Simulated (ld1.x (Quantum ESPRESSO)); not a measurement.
# A TM potential for bismuth, from input to tests

Aim: build the potential from the settings below, then test how well it stands in for the atom: other configurations, scattering, ghost states and the plane-wave cutoff that it needs.

The numbers are computed with ld1.x (Quantum ESPRESSO) 7.5 (LDA (PW92), scalar-relativistic, spin-unpolarised reference atom).

## Step 1: The design

The settings as typed:

- element: bismuth (Bi, Z = 83)
- type: norm-conserving Troullier–Martins (Kleinman–Bylander form)
- frozen core: [Xe] 4f14
- valence charge: 15
- reference configuration: 5d10 6s2 6p3
- partial waves: 6p (bound): rc 2.55 bohr; 5d (bound): rc 1.30 bohr; 6s (bound): rc 1.50 bohr
- local potential: the s channel
- core correction: Bessel-smoothed model core, default radius (core density twice the valence density)

The outer shells as boxes (Hund's rule for the drawing; the calculation is spin-unpolarised):

```
[Xe] core
4f [↑↓][↑↓][↑↓][↑↓][↑↓][↑↓][↑↓]
5d [↑↓][↑↓][↑↓][↑↓][↑↓]
6s [↑↓]
6p [↑ ][↑ ][↑ ]
```

An earlier all-electron run gives the scale for the radii.

All-electron outer shells of the reference configuration (LDA (PW92), scalar-relativistic, ld1.x):

```tsv
shell	level (eV)	outermost node (bohr)	outermost maximum (bohr)
4f	-152.95	–	0.34
5p	-95.96	0.48	0.86
5d	-27.19	0.51	1.03
6s	-14.76	0.98	1.86
6p	-4.77	1.14	2.44
```

## Step 2: Generating the potential

Bi.in

```
 &input
   title='Bi', zed=83., rel=1, dft='PW', iswitch=3,
   config='[Xe] 4f14 5d10 6s2 6p3',
   nld=3, rlderiv=2.75, eminld=-4.0, emaxld=5.0, deld=0.02
 /
 &inputp
   pseudotype=2, tm=.true., lloc=0,
   nlcc=.true., new_core_ps=.true.,
   file_pseudopw='Bi.UPF', file_wfcaegen='ae.wfc', file_wfcncgen='nc.wfc', file_beta='beta', file_chi='chi'
 /
3
6P  2  1   3.00   0.00  2.55  2.55  0.0
5D  3  2  10.00   0.00  1.30  1.30  0.0
6S  1  0   2.00   0.00  1.50  1.50  0.0
 &test
   configts(1)='5d10 6s2 6p3'
 /
```

The run is started by

```console
$ ld1.x < Bi.in > Bi.out
```

What the program wrote to Bi.out (without the banner and most projector matrices):

```text
     Program LD1 v.7.5
     --------------------------- All-electron run ----------------------------

     Bi
     scalar relativistic calculation

     atomic number is 83.00
     dft =PW   lsd =0 sic =0 latt =0  beta=0.20 tr2=1.0E-14
     Exchange-correlation= PW
                           (   1   4   0   0   0   0   0)
     mesh =1283 r(mesh) = 100.09897 a.u. xmin = -7.00 dx = 0.01250
     1 Ry =  13.60569312 eV, c = 137.03599908

     n l     nl                  e(Ry)          e(Ha)          e(eV)
     1 0     1S 1( 2.00)     -6660.3034     -3330.1517    -90618.0436
     2 0     2S 1( 2.00)     -1196.7629      -598.3814    -16282.7882
     2 1     2P 1( 6.00)     -1023.9119      -511.9559    -13931.0308
     3 0     3S 1( 2.00)      -288.8577      -144.4288     -3930.1086
     3 1     3P 1( 6.00)      -239.4942      -119.7471     -3258.4842
     4 0     4S 1( 2.00)       -66.2431       -33.1215      -901.2833
     4 1     4P 1( 6.00)       -50.0690       -25.0345      -681.2237
     3 2     3D 1(10.00)      -189.8965       -94.9483     -2583.6737
     5 0     5S 1( 2.00)       -11.6149        -5.8074      -158.0282
     5 1     5P 1( 6.00)        -7.0529        -3.5265       -95.9602
     4 2     4D 1(10.00)       -31.5967       -15.7984      -429.8955
     4 3     4F 1(14.00)       -11.2413        -5.6207      -152.9463
     5 2     5D 1(10.00)        -1.9983        -0.9992       -27.1885
     6 0     6S 1( 2.00)        -1.0847        -0.5424       -14.7583
     6 1     6P 1( 3.00)        -0.3505        -0.1752        -4.7686

     final scf error:  6.4E-15 reached in  34 iterations

     Etot =  -43038.617662 Ry,  -21519.308831 Ha, -585570.224342 eV

     Ekin =   48824.710456 Ry,   24412.355228 Ha,  664294.027279 eV
     Encl = -107620.549599 Ry,  -53810.274799 Ha,-1464252.171565 eV
     Eh   =   16523.503185 Ry,    8261.751592 Ha,  224813.713649 eV
     Exc  =    -766.281704 Ry,    -383.140852 Ha,  -10425.793704 eV

     normalization and overlap integrals

     s(1S/1S) =  1.000000  <r> =   0.0158  <r2> =    0.0003  r(max) =   0.0096
     s(2S/2S) =  1.000000  <r> =   0.0665  <r2> =    0.0052  r(max) =   0.0561
     s(2P/2P) =  1.000000  <r> =   0.0606  <r2> =    0.0045  r(max) =   0.0471
     s(3S/3S) =  1.000000  <r> =   0.1717  <r2> =    0.0337  r(max) =   0.1582
     s(3P/3P) =  1.000000  <r> =   0.1738  <r2> =    0.0350  r(max) =   0.1582
     s(4S/4S) =  1.000000  <r> =   0.3773  <r2> =    0.1606  r(max) =   0.3565
     s(4P/4P) =  1.000000  <r> =   0.4029  <r2> =    0.1844  r(max) =   0.3748
     s(3D/3D) =  1.000000  <r> =   0.1575  <r2> =    0.0290  r(max) =   0.1295
     s(5S/5S) =  1.000000  <r> =   0.8299  <r2> =    0.7716  r(max) =   0.7739
     s(5P/5P) =  1.000000  <r> =   0.9475  <r2> =    1.0123  r(max) =   0.8553
     s(4D/4D) =  1.000000  <r> =   0.4227  <r2> =    0.2062  r(max) =   0.3795
     s(4F/4F) =  1.000000  <r> =   0.4411  <r2> =    0.2322  r(max) =   0.3434
     s(5D/5D) =  1.000000  <r> =   1.2359  <r2> =    1.7705  r(max) =   1.0316
     s(6S/6S) =  1.000000  <r> =   2.1659  <r2> =    5.3143  r(max) =   1.8564
     s(6P/6P) =  1.000000  <r> =   3.0421  <r2> =   10.7283  r(max) =   2.4441

     ------------------------ End of All-electron run ------------------------

     --------------------- Generating NC pseudopotential ---------------------

      Generating local pot.: lloc=0, matching radius rcloc =   1.5000

      Computing core charge for nlcc:

       r > 0.86 : true rho core
      Core charge pseudized with two Bessel functions
      Integrated core pseudo-charge :  21.28

      Wfc   6P  rcut= 2.537  Using Troullier-Martins method

      Wfc   5D  rcut= 1.292  Using Troullier-Martins method

     ------------------- End of pseudopotential generation -------------------

     [... the all-electron block is printed once more ...]


     Computing logarithmic derivative in   2.75228
     Computing logarithmic derivative in   2.75228
     Computing the partial wave expansion
       no projector for channel:   0
     R is outside the sphere for l=    1 j= 0.00
     R is outside the sphere for l=    2 j= 0.00

     ---------------------- Testing the pseudopotential ----------------------

     Bi
     scalar relativistic calculation

     atomic number is 83.00   valence charge is 15.00
     dft =PW   lsd =0 sic =0 latt =0  beta=0.20 tr2=1.0E-14
     mesh =1283 r(mesh) = 100.09897 xmin = -7.00 dx = 0.01250

     n l     nl             e AE (Ry)        e PS (Ry)    De AE-PS (Ry)
     3 2     5D   1(10.00)       -1.99832       -1.99834        0.00002
     1 0     6S   1( 2.00)       -1.08471       -1.08470       -0.00001
     2 1     6P   1( 3.00)       -0.35049       -0.35049        0.00000

     eps = 5.4E-15  iter = 22

     Etot =  -43038.617662 Ry,  -21519.308831 Ha, -585570.224342 eV
     Etotps =  -201.737786 Ry,    -100.868893 Ha,   -2744.782403 eV

     Ekin =      79.597907 Ry,      39.798954 Ha,    1082.984699 eV
     Encl =    -215.370482 Ry,    -107.685241 Ha,   -2930.264689 eV
     Ehrt =     123.017236 Ry,      61.508618 Ha,    1673.734765 eV
     Ecxc =     -81.520189 Ry,     -40.760095 Ha,   -1109.138675 eV
     (Ecc =     -58.367722 Ry,     -29.183861 Ha,    -794.133318 eV)
     Epseu=    -107.462258 Ry,     -53.731129 Ha,   -1462.098503 eV

     ---------------------- End of pseudopotential test ----------------------
```

Wall time 2.3 s (1 thread of Neoverse-V1, shared host). (Generation and the later configuration tests together.)

Partial waves on a coarse radial grid (AE all-electron, PS pseudo):

```tsv
r (bohr)	6s AE	6s PS	5d AE	5d PS
0.128	-0.1870	0.0883	0.2919	0.0086
0.255	0.2232	0.1609	-0.4026	0.0638
0.382	0.1302	0.2078	-0.4457	0.1926
0.510	-0.2232	0.2276	-0.0054	0.3917
0.638	-0.3971	0.2297	0.4651	0.6226
0.765	-0.3471	0.2300	0.7911	0.8283
0.893	-0.1624	0.2445	0.9634	0.9653
1.020	0.0663	0.2863	1.0158	1.0146
1.148	0.2869	0.3672	0.9913	0.9912
1.275	0.4697	0.4840	0.9236	0.9236
1.402	0.6079	0.6083	0.8351	0.8351
1.530	0.7038	0.7038	0.7392	0.7392
1.658	0.7617	0.7617	0.6449	0.6449
1.785	0.7882	0.7882	0.5575	0.5575
1.912	0.7910	0.7910	0.4784	0.4784
2.040	0.7759	0.7759	0.4077	0.4077
2.168	0.7479	0.7479	0.3460	0.3460
2.295	0.7115	0.7115	0.2930	0.2930
2.422	0.6696	0.6696	0.2475	0.2475
2.550	0.6244	0.6244	0.2084	0.2084
2.678	0.5780	0.5780	0.1752	0.1752
2.805	0.5322	0.5322	0.1472	0.1472
2.932	0.4876	0.4876	0.1237	0.1237
3.060	0.4444	0.4444	0.1036	0.1036
3.188	0.4036	0.4036	0.0868	0.0868
3.315	0.3657	0.3657	0.0728	0.0728
```

## Step 3: Testing the new file in other configurations

Bi.test.in

```
 &input
   title='Bi', zed=83., rel=1, dft='PW', iswitch=2,
   config='[Xe] 4f14 5d10 6s2 6p3'
 /
 &test
   file_pseudo='Bi.UPF', nconf=10,
   configts(1)='5d10 6s2 6p3',
   configts(2)='5d10 6s2 6p2',
   configts(3)='5d10 6s2 6p1',
   configts(4)='5d10 6s2 6p0',
   configts(5)='5d10 6s1 6p0',
   configts(6)='5d10 6s1 6p4',
   configts(7)='5d10 6s2 6p3.3',
   configts(8)='5d9 6s2 6p3',
   configts(9)='5d10 6s2 6p3', lsdts(9)=1,
   configts(10)='5d10 6s2 6p2', lsdts(10)=1
 /
```

The run is started by

```console
$ ld1.x < Bi.test.in > Bi.test.out
```

Bi.test.out, the pseudopotential blocks:

```text
     ---------------------- Testing the pseudopotential ----------------------

     Bi
     scalar relativistic calculation

     atomic number is 83.00   valence charge is 15.00
     dft =PW   lsd =0 sic =0 latt =0  beta=0.20 tr2=1.0E-14
     mesh =1283 r(mesh) = 100.09897 xmin = -7.00 dx = 0.01250

     n l     nl             e AE (Ry)        e PS (Ry)    De AE-PS (Ry)
     3 2     5D   1(10.00)       -1.99832       -1.99834        0.00002
     1 0     6S   1( 2.00)       -1.08471       -1.08470       -0.00001
     2 1     6P   1( 3.00)       -0.35049       -0.35049        0.00000

     eps = 6.7E-15  iter = 22

     Etot =  -43038.617659 Ry,  -21519.308829 Ha, -585570.224303 eV
     Etotps =  -201.737785 Ry,    -100.868893 Ha,   -2744.782396 eV

     Ekin =      79.597908 Ry,      39.798954 Ha,    1082.984706 eV
     Encl =    -215.370482 Ry,    -107.685241 Ha,   -2930.264684 eV
     Ehrt =     123.017236 Ry,      61.508618 Ha,    1673.734760 eV
     Ecxc =     -81.520189 Ry,     -40.760095 Ha,   -1109.138675 eV
     (Ecc =     -58.367722 Ry,     -29.183861 Ha,    -794.133318 eV)
     Epseu=    -107.462258 Ry,     -53.731129 Ha,   -1462.098503 eV

     ---------------------- End of pseudopotential test ----------------------

     ---------------------- Testing the pseudopotential ----------------------

     Bi
     [...]
     n l     nl             e AE (Ry)        e PS (Ry)    De AE-PS (Ry)
     3 2     5D   1(10.00)       -2.59758       -2.59371       -0.00387
     1 0     6S   1( 2.00)       -1.65013       -1.64947       -0.00066
     2 1     6P   1( 2.00)       -0.86086       -0.86080       -0.00005

     eps = 1.2E-15  iter = 23

     Etot =  -43038.018809 Ry,  -21519.009405 Ha, -585562.076538 eV
     Etotps =  -201.138689 Ry,    -100.569345 Ha,   -2736.631280 eV
     dEtot_ae =       0.598850 Ry
     dEtot_ps =       0.599096 Ry,   Delta E=      -0.000246 Ry

     [...]
     ---------------------- End of pseudopotential test ----------------------

     ---------------------- Testing the pseudopotential ----------------------

     Bi
     [...]
     n l     nl             e AE (Ry)        e PS (Ry)    De AE-PS (Ry)
     3 2     5D   1(10.00)       -3.28695       -3.27729       -0.00966  !
     1 0     6S   1( 2.00)       -2.28721       -2.28581       -0.00141
     2 1     6P   1( 1.00)       -1.43640       -1.43653        0.00013

     eps = 5.2E-15  iter = 15

     Etot =  -43036.875206 Ry,  -21518.437603 Ha, -585546.517025 eV
     Etotps =  -199.994541 Ry,     -99.997270 Ha,   -2721.064346 eV
     dEtot_ae =       1.742453 Ry
     dEtot_ps =       1.743245 Ry,   Delta E=      -0.000792 Ry

     [...]
     ---------------------- End of pseudopotential test ----------------------

     ---------------------- Testing the pseudopotential ----------------------

     Bi
     [...]
     n l     nl             e AE (Ry)        e PS (Ry)    De AE-PS (Ry)
     3 2     5D   1(10.00)       -4.04530       -4.02832       -0.01698  !
     1 0     6S   1( 2.00)       -2.97491       -2.97303       -0.00188
     2 1     6P   1( 0.00)       -2.05624       -2.05727        0.00103

     eps = 1.8E-15  iter = 12

     Etot =  -43035.132585 Ry,  -21517.566292 Ha, -585522.807458 eV
     Etotps =  -198.250575 Ry,     -99.125287 Ha,   -2697.336482 eV
     dEtot_ae =       3.485074 Ry
     dEtot_ps =       3.487210 Ry,   Delta E=      -0.002137 Ry

     [...]
     ---------------------- End of pseudopotential test ----------------------

     ---------------------- Testing the pseudopotential ----------------------

     Bi
     [...]
     n l     nl             e AE (Ry)        e PS (Ry)    De AE-PS (Ry)
     3 2     5D   1(10.00)       -4.97626       -4.95906       -0.01720  !
     1 0     6S   1( 1.00)       -3.78176       -3.78140       -0.00036
     2 1     6P   1( 0.00)       -2.77989       -2.78152        0.00164

     eps = 7.8E-16  iter = 14

     Etot =  -43031.757977 Ry,  -21515.878988 Ha, -585476.893574 eV
     Etotps =  -194.876152 Ry,     -97.438076 Ha,   -2651.425116 eV
     dEtot_ae =       6.859682 Ry
     dEtot_ps =       6.861634 Ry,   Delta E=      -0.001951 Ry

     [...]
     ---------------------- End of pseudopotential test ----------------------

     ---------------------- Testing the pseudopotential ----------------------

     Bi
     [...]
     n l     nl             e AE (Ry)        e PS (Ry)    De AE-PS (Ry)
     3 2     5D   1(10.00)       -2.11675       -2.12185        0.00510  !
     1 0     6S   1( 1.00)       -1.16093       -1.16149        0.00056
     2 1     6P   1( 4.00)       -0.39865       -0.39824       -0.00041

     eps = 4.0E-15  iter = 13

     Etot =  -43037.869335 Ry,  -21518.934667 Ha, -585560.042837 eV
     Etotps =  -200.988921 Ry,    -100.494460 Ha,   -2734.593578 eV
     dEtot_ae =       0.748324 Ry
     dEtot_ps =       0.748864 Ry,   Delta E=      -0.000540 Ry

     [...]
     ---------------------- End of pseudopotential test ----------------------

     ---------------------- Testing the pseudopotential ----------------------

     Bi
     [...]
     n l     nl             e AE (Ry)        e PS (Ry)    De AE-PS (Ry)
     3 2     5D   1(10.00)       -1.84185       -1.84261        0.00076
     1 0     6S   1( 2.00)       -0.93454       -0.93467        0.00013
     2 1     6P   1( 3.30)       -0.21480       -0.21482        0.00002

     eps = 5.3E-15  iter = 21

     Etot =  -43038.702175 Ry,  -21519.351087 Ha, -585571.374200 eV
     Etotps =  -201.822340 Ry,    -100.911170 Ha,   -2745.932821 eV
     dEtot_ae =      -0.084516 Ry
     dEtot_ps =      -0.084555 Ry,   Delta E=       0.000039 Ry

     [...]
     ---------------------- End of pseudopotential test ----------------------

     ---------------------- Testing the pseudopotential ----------------------

     Bi
     [...]
     n l     nl             e AE (Ry)        e PS (Ry)    De AE-PS (Ry)
     3 2     5D   1( 9.00)       -2.94402       -2.95465        0.01062  !
     1 0     6S   1( 2.00)       -1.81349       -1.81489        0.00139
     2 1     6P   1( 3.00)       -0.95935       -0.95395       -0.00540  !

     eps = 3.4E-16  iter = 17

     Etot =  -43036.158832 Ry,  -21518.079416 Ha, -585536.770258 eV
     Etotps =  -199.271857 Ry,     -99.635929 Ha,   -2711.231737 eV
     dEtot_ae =       2.458827 Ry
     dEtot_ps =       2.465928 Ry,   Delta E=      -0.007101 Ry

     [...]
     ---------------------- End of pseudopotential test ----------------------

     ---------------------- Testing the pseudopotential ----------------------

     Bi
     [...]
     n l     nl             e AE (Ry)        e PS (Ry)    De AE-PS (Ry)
     3 2     5D   1( 5.00)       -1.99469       -1.99563        0.00094
     1 0     6S   1( 1.00)       -1.11538       -1.11591        0.00053
     2 1     6P   1( 3.00)       -0.38699       -0.38722        0.00022
     3 2     5D   2( 5.00)       -1.97094       -1.96979       -0.00115
     1 0     6S   2( 1.00)       -1.01872       -1.01777       -0.00095
     2 1     6P   2( 0.00)       -0.27831       -0.27780       -0.00051

     eps = 6.4E-15  iter = 22

     Etot =  -43038.697543 Ry,  -21519.348771 Ha, -585571.311178 eV
     Etotps =  -201.818260 Ry,    -100.909130 Ha,   -2745.877307 eV
     dEtot_ae =      -0.079884 Ry
     dEtot_ps =      -0.080474 Ry,   Delta E=       0.000591 Ry

     [...]
     ---------------------- End of pseudopotential test ----------------------

     ---------------------- Testing the pseudopotential ----------------------

     Bi
     [...]
     n l     nl             e AE (Ry)        e PS (Ry)    De AE-PS (Ry)
     3 2     5D   1( 5.00)       -2.60125       -2.59822       -0.00303
     1 0     6S   1( 1.00)       -1.68035       -1.68019       -0.00016
     2 1     6P   1( 2.00)       -0.89574       -0.89595        0.00021
     3 2     5D   2( 5.00)       -2.58214       -2.57730       -0.00484
     1 0     6S   2( 1.00)       -1.60410       -1.60281       -0.00129
     2 1     6P   2( 0.00)       -0.80759       -0.80721       -0.00038

     eps = 1.5E-15  iter = 23

     Etot =  -43038.062164 Ry,  -21519.031082 Ha, -585562.666413 eV
     Etotps =  -201.182365 Ry,    -100.591183 Ha,   -2737.225523 eV
     dEtot_ae =       0.555495 Ry
     dEtot_ps =       0.555420 Ry,   Delta E=       0.000075 Ry

     [...]
     ---------------------- End of pseudopotential test ----------------------
```

The tests as a table, with energies relative to 5d10 6s2 6p3. Spin-polarised rows fill open shells by Hund's rule and count from the unpolarised reference.

```csv
valence configuration,charge,ΔE all-electron (eV),error AE − PS (meV)
5d10 6s2 6p2,+1,8.148,-3.3
5d10 6s2 6p1,+2,23.707,-11
5d10 6s2 6p0,+3,47.417,-29
5d10 6s1 6p0,+4,93.331,-27
5d10 6s1 6p4,0,10.181,-7.3
5d10 6s2 6p3.3,-0.3,-1.150,+0.5
5d9 6s2 6p3,+1,33.454,-97
5d10 6s2 6p3 (spin-polarised),0,-1.087,+8.0
5d10 6s2 6p2 (spin-polarised),+1,7.558,+1.0
```

## Step 4: Does it scatter like the atom?

Taken from the files of the generation run. The phase is arctan(r·u′/u) with u = r·R, unwrapped, with energies in Ry. A pole is an energy at which the radial function vanishes at the test radius. The pseudo phase is shifted by a multiple of π to meet the all-electron one at the reference energy. Levels narrower than the energy grid can be missing from the poles. The last column is the largest difference on the grid between −1 and +1 Ry.

| channel | radius (bohr) | reference (Ry) | poles AE | poles PS | window around the reference with phases within 0.05 rad (Ry) | largest difference near zero (rad) |
| --- | --- | --- | --- | --- | --- | --- |
| s | 2.75 | -1.08 | -0.22 | -0.25, 2.35 | below 0.8 | 0.049 |
| p | 2.75 | -0.35 | 1.39 | 1.34 | below 3.3 | 0.004 |
| d | 2.75 | -2.00 | -1.92, 3.96 | -1.92, 4.41 | below 0.6 | 0.084 |

Phases (rad) along the scan:

```tsv
E (Ry)	d AE	d PS	s AE	s PS
-4.00	1.381	1.381	1.348	1.348
-3.52	1.365	1.365	1.323	1.322
-3.04	1.342	1.342	1.284	1.283
-2.56	1.294	1.295	1.220	1.218
-2.08	0.326	0.328	1.081	1.078
-1.60	-1.754	-1.753	0.573	0.565
-1.12	-1.825	-1.823	-0.996	-0.996
-0.64	-1.887	-1.883	-1.444	-1.447
-0.16	-1.975	-1.966	-1.582	-1.590
0.32	-2.135	-2.111	-1.660	-1.678
0.80	-2.518	-2.434	-1.722	-1.770
1.28	-3.453	-3.243	-1.788	-1.967
1.76	-4.173	-4.053	-1.875	-3.882
2.24	-4.440	-4.377	-2.025	-4.667
2.72	-4.564	-4.521	-2.365	-4.812
3.20	-4.637	-4.602	-3.256	-4.919
3.68	-4.688	-4.655	-4.064	-5.067
4.16	-4.728	-4.695	-4.360	-5.389
4.64	-4.764	-4.727	-4.491	-6.342
```

## Step 5: Plane-wave convergence, by spherical Bessel functions

This step uses the generator's waves and projectors in a separate script. Basis: spherical Bessel functions vanishing at 20 bohr, q² up to the cutoff; potential fixed at the reference.

All-electron valence levels (Ry): 6p -0.3505, 5d -1.9983, 6s -1.0847. The lowest levels of each channel (Ry) by cutoff; the last column sums, over occupied levels, occupation times the distance from the level at 400 Ry. A positive value at high cutoff is not a bound level.

```tsv
cutoff (Ry)	p #1	d #1	s #1	f #1	Σ f·Δε (mRy)
8	-0.3402	-0.1817	-0.9497	0.1093	18467.7
15	-0.3499	-0.6844	-0.9641	0.1093	13382.2
21	-0.3501	-1.3017	-1.0153	0.1093	7106.9
35	-0.3505	-1.9159	-1.0765	0.1093	841.4
45	-0.3505	-1.9883	-1.0778	0.1093	114.5
60	-0.3505	-1.9965	-1.0819	0.1093	24.5
80	-0.3505	-1.9973	-1.0825	0.1093	14.7
90	-0.3505	-1.9980	-1.0832	0.1093	6.9
110	-0.3505	-1.9983	-1.0840	0.1093	1.8
140	-0.3505	-1.9983	-1.0842	0.1093	1.0
160	-0.3505	-1.9984	-1.0845	0.1093	0.3
200	-0.3505	-1.9984	-1.0846	0.1093	0.2
400	-0.3505	-1.9984	-1.0847	0.1093	0.0
```

The sum stays within 10 mRy from 90 Ry and within 1 mRy from 160 Ry. The sum leaves out empty levels, which can need more. Ghost test: no level below the all-electron spectrum of its channel (p, d, s, f tested).

## Step 6: Results

| quantity | value |
| --- | --- |
| cutoffs for 10 and 1 mRy, occupied levels | 90 Ry and 160 Ry |
| bound ghosts | none found |
| largest test error (AE − PS), unpolarised tests | -97 meV, for 5d9 6s2 6p3 |
| largest phase difference near zero energy, channels read | 0.084 rad |

**Reading.** By total energies transferability is fair: the largest error is 97 meV on 33.5 eV, for 5d9 6s2 6p3. The potential is hard: the looser tolerance needs 90 Ry. It is free of bound ghosts as far as tested. Of the channels read, d scatters worst near zero energy, by up to 0.08 rad.
